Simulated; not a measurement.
# Sc4Be: one candidate of a structure search, part 2 of 2

The task: take a trial cell of Sc4Be to zero force and stress.

DFT PBE, scalar-relativistic, plane waves, PAW. The steps go on from the part before.

## 4. Spin check on a coarse mesh

Contents of input.yaml:

```yaml
crystal:
  lattice:
    - [4.8943699048, 0.0, 0.0]
    - [0.0, 4.8943699048, 0.0]
    - [0.0, 0.0, 4.8943699048]
  atoms:
    - { symbol: Sc, position: [0.0, 0.5, 0.5], spin: 1.0 }
    - { symbol: Sc, position: [0.5, 0.0, 0.5], spin: 1.0 }
    - { symbol: Sc, position: [0.5, 0.5, 0.0], spin: 1.0 }
    - { symbol: Sc, position: [0.0, 0.0, 0.0], spin: 1.0 }
    - { symbol: Be, position: [0.5, 0.5, 0.5] }
basis:
  ecutwfc: 420
kpoints:
  mp_grid: { grid: [4, 4, 4] }
hamiltonian:
  xc: pbe
scf:
  occupations: { method: gaussian, width: 0.1 }
  lower_state_search: "off"
output:
  forces: true
  stress: true
  eigenvalues: true
  populations: true
magnetization:
  spin_polarized: true
```

Started as:

```
$ dft run input.yaml --threads 1 --pin off --max-ram 2048MiB --backend cpu --events-out ev --progress --plain --runs-dir out
```

Output (excerpt; [...] marks lines left out):

```text
[...]
SCF converged after 19 iterations
Magnetization: -0.0000 μB (23.0000 up, 23.0000 down)
Absolute magnetization: 0.0000 μB (∫|ρ↑−ρ↓|, with the PAW one-centre terms)
Spin contamination: 0.0000 ħ² per cell (⟨S²⟩ above its minimum at these occupations)
Per-site moments (μB) at R_I (Å): [(2.8767097011195987e-7, 1.0094637928649999), (2.876709700619146e-7, 1.0094637928649999), (2.876709702121031e-7, 1.0094637928649999), (-4.8821814402737425e-6, 1.4275973865942677), (5.0719523127668745e-6, 1.0094637928649999)]
Free energy (F): -8634.642240 eV
[...]
E sigma→0 (E₀):  -8634.627674 eV
Entropy (-TS):   -0.029133 eV (-5.827 meV/atom)
Fermi energy:    8.022771 eV
[...]
--- Forces (eV/Å), atoms counted from 1 ---
  atom   1  Sc     0.00000000    -0.00000000     0.00000000
  atom   2  Sc    -0.00000000    -0.00000000    -0.00000000
  atom   3  Sc     0.00000000    -0.00000000     0.00000000
  atom   4  Sc    -0.00000000     0.00000000     0.00000000
  atom   5  Be     0.00000000     0.00000000     0.00000000
[...]
--- Stress (GPa, compression-positive) ---
        0.118477       0.000000       0.000000
        0.000000       0.118477       0.000000
        0.000000       0.000000       0.118477
  P = ⅓ Tr σ = 0.1185 GPa (1.185 kbar)
--- Band table (eV; the first three rows and the last of 20) ---
[...]
--- Löwdin populations: 5 sites ---
  site symbol       q [e]    m [muB]
     0     Sc     10.9595     0.0000
     1     Sc     10.9595     0.0000
     2     Sc     10.9595     0.0000
     3     Sc     10.8124    -0.0000
     4     Be      1.0784     0.0000
  spilling = 0.026754 (of n_electrons = 46.000000)
```

Run time: 11 s. Hardware: 1 thread of Arm Neoverse V1, shared host; peak memory 0.38 GiB.

Per atom:

| atom | Löwdin electrons |
| --- | --- |
| Sc1 | 10.96 |
| Sc2 | 10.96 |
| Sc3 | 10.96 |
| Sc4 | 10.81 |
| Be5 | 1.08 |

The Löwdin counts miss 1.23 of the 46 electrons, which the atomic orbitals do not span, so they are no charges.

The same cell is solved with trial moments on Sc. The largest site moment that stays is 0.00 μB and the cell's total 0.00 μB. The workflow keeps spin only above 0.25 μB on a site, so the next run goes without spin.

## 5. Final relaxation

The end of the coarse run is made exact in the group found at a tolerance of 0.06 Å and reduced to its primitive cell.

Contents of input.yaml:

```yaml
crystal:
  lattice:
    - [4.8943699048, 0.0, 0.0]
    - [0.0, 4.8943699048, 0.0]
    - [0.0, 0.0, 4.8943699048]
  atoms:
    - { symbol: Sc, position: [0.0, 0.5, 0.5] }
    - { symbol: Sc, position: [0.5, 0.0, 0.5] }
    - { symbol: Sc, position: [0.5, 0.5, 0.0] }
    - { symbol: Sc, position: [0.0, 0.0, 0.0] }
    - { symbol: Be, position: [0.5, 0.5, 0.5] }
basis:
  ecutwfc: 420
kpoints:
  mp_grid: { grid: [8, 8, 8] }
hamiltonian:
  xc: pbe
scf:
  occupations: { method: gaussian, width: 0.1 }
output:
  forces: true
  stress: true
  eigenvalues: true
relax:
  adjacent_minimum: "off"
  f_tol: 0.01
  max_steps: 80
  cell: { stress_tol: 0.05 }
```

Started as:

```
$ dft run input.yaml --threads 1 --pin off --max-ram 2048MiB --backend cpu --events-out ev --progress --plain --runs-dir out
```

Output (excerpt; [...] marks lines left out):

```text
Warning: RAYON_NUM_THREADS=1 ignored (pool sized by the plan → 1); use --threads N
[...]
[... 4 set-up lines as earlier in the session ...]
[...]
Crystal: 5 atoms, lattice volume = 117.244 Å³
Basis set: ecut = 420 eV, 2301 PW (Γ), exchange–correlation on 72×72×72 points (8 copies of the dense FFT grid, shifted against one another)
Bands: 28, of which v1, the nominal top of the filled ones, is band 23 counted from 1 (22 counted from 0)
[... 1 set-up line as earlier in the session ...]
Space group: Pm-3m (ITA 221), of the structure as read, at distance tolerance 4.9e-5 Å
k-points: 35 of 512
[...]
SCF iter   1: F=—  HF=-8634.648680 eV  |F-HF|=—  |Δ(HF+E_count)|=         —  Δρ=3.58e-3  dr2=2.76e-2  ethr=1.77e-3  ⟨swp⟩=6.0  Hψ=4101  notcnv=0
[...]
--- Stress (GPa, compression-positive) ---
       -0.000731       0.000000      -0.000000
        0.000000      -0.000731       0.000000
       -0.000000       0.000000      -0.000731
  P = ⅓ Tr σ = -0.0007 GPa (-0.007 kbar)
--- Band table (eV; the first three rows and the last of 35) ---
[...]
--- Relaxed structure (3 steps of the walk, 3 accepted, 1 SCFs on fresh bases) ---
  F+E_penalty+E_count = -8634.64614575 eV   max|allowed force component| = 5.989e-30 eV/Å   (the final SCF, on the basis selected at the relaxed cell)
  cell:  # Å, volume = 117.8526 Å³
    - [4.902824965718741, 2.407412430484045e-35, 6.419766481290787e-35]
    - [5.617295671129438e-35, 4.902824965718741, -1.6049416203226967e-35]
    - [0.0, -1.6049416203226967e-35, 4.902824965718741]
  atoms:
    - { symbol: Sc, position: [-5.5745699807758e-36, 0.5, 0.5] }
    - { symbol: Sc, position: [0.5, 3.1766850992306227e-37, 0.5] }
    - { symbol: Sc, position: [0.5, 0.5, -9.427581585021071e-37] }
    - { symbol: Sc, position: [-5.5745699807519406e-36, -7.967331176481355e-37, 1.9265058021554427e-36] }
    - { symbol: Be, position: [0.5, 0.5, 0.5] }
```

Run time: 32 s. Hardware: 1 thread of Arm Neoverse V1, shared host; peak memory 0.41 GiB.

Step by step:

```
step  energy from step 1 (eV/cell)  largest force component (eV/Å)  pressure (GPa)  volume (Å³)
   1                        0.0000                          0.0000            0.28       117.24
   2                       -0.0003                          0.0000           -0.12       118.11
   3                       -0.0004                          0.0000            0.00       117.85
   4                       -0.0005                          0.0000            0.00       117.85
```

Step 1 is the start. Step 4 repeats the geometry before it on a plane-wave basis chosen anew for that cell, so its energy need not be comparable with the rows above.

|  | before | after | change |
| --- | --- | --- | --- |
| a (Å) | 4.894 | 4.903 | +0.2 % |
| b (Å) | 4.894 | 4.903 | +0.2 % |
| c (Å) | 4.894 | 4.903 | +0.2 % |
| volume (Å³/atom) | 23.45 | 23.57 | +0.5 % |
| shortest distance (Å) | 2.447 | 2.451 | +0.2 % |
| space group (0.01 Å) | Pm-3m | Pm-3m | same |

Forces and stress were held to the start's 48 operations: a distortion of lower symmetry was not tested.

## 6. A run with other settings

Edit input.yaml of step 5 so:

```diff
@@ -18,7 +18,8 @@
 scf:
-  occupations: { method: gaussian, width: 0.1 }
+  occupations: { method: fixed }
+  max_iter: 100
 output:
   forces: true
+  eigenvalues: true
   stress: true
-  eigenvalues: true
 relax:
```

Started as:

```
$ dft run input.yaml --threads 1 --pin off --max-ram 2048MiB --backend cpu --events-out ev --progress --plain --runs-dir out
```

Output (excerpt; [...] marks lines left out):

```text
Warning: RAYON_NUM_THREADS=1 ignored (pool sized by the plan → 1); use --threads N
[...]
[... 4 set-up lines as earlier in the session ...]
[...]
Crystal: 5 atoms, lattice volume = 117.244 Å³
Basis set: ecut = 420 eV, 2301 PW (Γ), exchange–correlation on 72×72×72 points (8 copies of the dense FFT grid, shifted against one another)
Bands: 28, of which v1, the nominal top of the filled ones, is band 23 counted from 1 (22 counted from 0)
[... 2 set-up lines as earlier in the session ...]
k-points: 35 of 512
[...]
SCF iter   1: F=—  HF=-8634.623370 eV  |F-HF|=—  |Δ(HF+E_count)|=         —  Δρ=3.43e-3  dr2=2.35e-2  ethr=1.77e-3  ⟨swp⟩=4.4  Hψ=3902  notcnv=1  defer=52
[...]
WARN: a fill by count may have filled part of one level: at k-index 34 the highest filled band, 7.950729 eV, and the lowest empty band, 7.950729 eV, stand 8.882e-16 eV apart, within the solve's uncertainty, 7.071e-6 eV. If they are one level, whatever splits it, however little, can move [...]
  atom   3  Sc     0.00000000     0.00000000     0.00000000
  atom   4  Sc    -0.00000000    -0.00000000     0.00000000
  atom   5  Be     0.00000000     0.00000000     0.00000000
[...]
--- Stress (GPa, compression-positive) ---
       -0.000628       0.000000       0.000000
        0.000000      -0.000628       0.000000
        0.000000       0.000000      -0.000628
  P = ⅓ Tr σ = -0.0006 GPa (-0.006 kbar)
--- Band table (eV; the first three rows and the last of 35) ---
[...]
--- Relaxed structure (3 steps of the walk, 3 accepted, 1 SCFs on fresh bases) ---
  F+E_penalty+E_count = -8634.62011959 eV   max|allowed force component| = 1.642e-29 eV/Å   (the final SCF, on the basis selected at the relaxed cell)
  cell:  # Å, volume = 117.7692 Å³
    - [4.9016682733191494, 1.5246945393065616e-34, -1.1234591342258874e-34]
    - [1.5246945393065616e-34, 4.9016682733191494, 0.0]
    - [-4.81482486096809e-35, 0.0, 4.9016682733191494]
  atoms:
    - { symbol: Sc, position: [-3.279158812073502e-36, 0.5, 0.5] }
    - { symbol: Sc, position: [0.5, 8.197897034838299e-38, 0.5] }
    - { symbol: Sc, position: [0.5, 0.5, -3.6890536635807046e-37] }
    - { symbol: Sc, position: [-1.3116635248682902e-35, 8.505318168943969e-37, 4.508843366724571e-37] }
    - { symbol: Be, position: [0.5, 0.5, 0.5] }
```

It took 32 s on 1 thread of Arm Neoverse V1, shared host; peak memory 0.4 GiB.

## 7. Checking the result

The program finished normally, with warnings (band overlap at count, metallic iterate, unresolved pair at count). Its log warns: «a fill by count may have filled part of one level: at k-index 34 the highest filled band, 7.950729 eV, and the lowest empty band, 7.950729 eV, stand 8.882e-16 eV apart ...»

The suspect setting: scf.occupations.method is fixed; scf.occupations.width is missing. The risk: fixed occupations where they can't hold. The run converged, but that does not make its result sound.

The way back: set scf.occupations.method to gaussian and scf.occupations.width to 0.1.

| run | ending | energy change | pressure (GPa) | gap (eV) | force (eV/Å) | cycles | time |
| --- | --- | --- | --- | --- | --- | --- | --- |
| step 5 | converged | 0 | 0.0 | 0.00 | 0.00 | - | 32 s |
| altered | converged | +2.2 meV/atom (σ→0) | 0.0 | 0.00 | 0.00 | 24 | 32 s |

Changing the smearing moves the energy by +2.2 meV/atom (σ→0 values), and the final volume goes from 117.85 to 117.77 Å³.

## 8. Outcome

The summary covers parts 1 to 2. Changes of volume or cell count from the first structure of part 1.

```
                              quantity                                                                      value
symmetry at the end (tolerance 0.05 Å)                                                space group Pm-3m (No. 221)
                     conventional cell  a = 4.903 Å, b = 4.903 Å, c = 4.903 Å, α = 90.00°, β = 90.00°, γ = 90.00°
                                volume                                                              23.57 Å³/atom
              energy over the elements                                                              +0.28 eV/atom
                       gap on the mesh                                                               none (metal)
```

**Reading.** The space group Pm-3m (No. 221) is kept, and the volume per atom grows by 26.4 % from the first guess. With a positive formation energy it can't be a ground state. No finished test with a distortion of lower symmetry is shown, so the end may be a saddle point. Other magnetic orders were not searched.
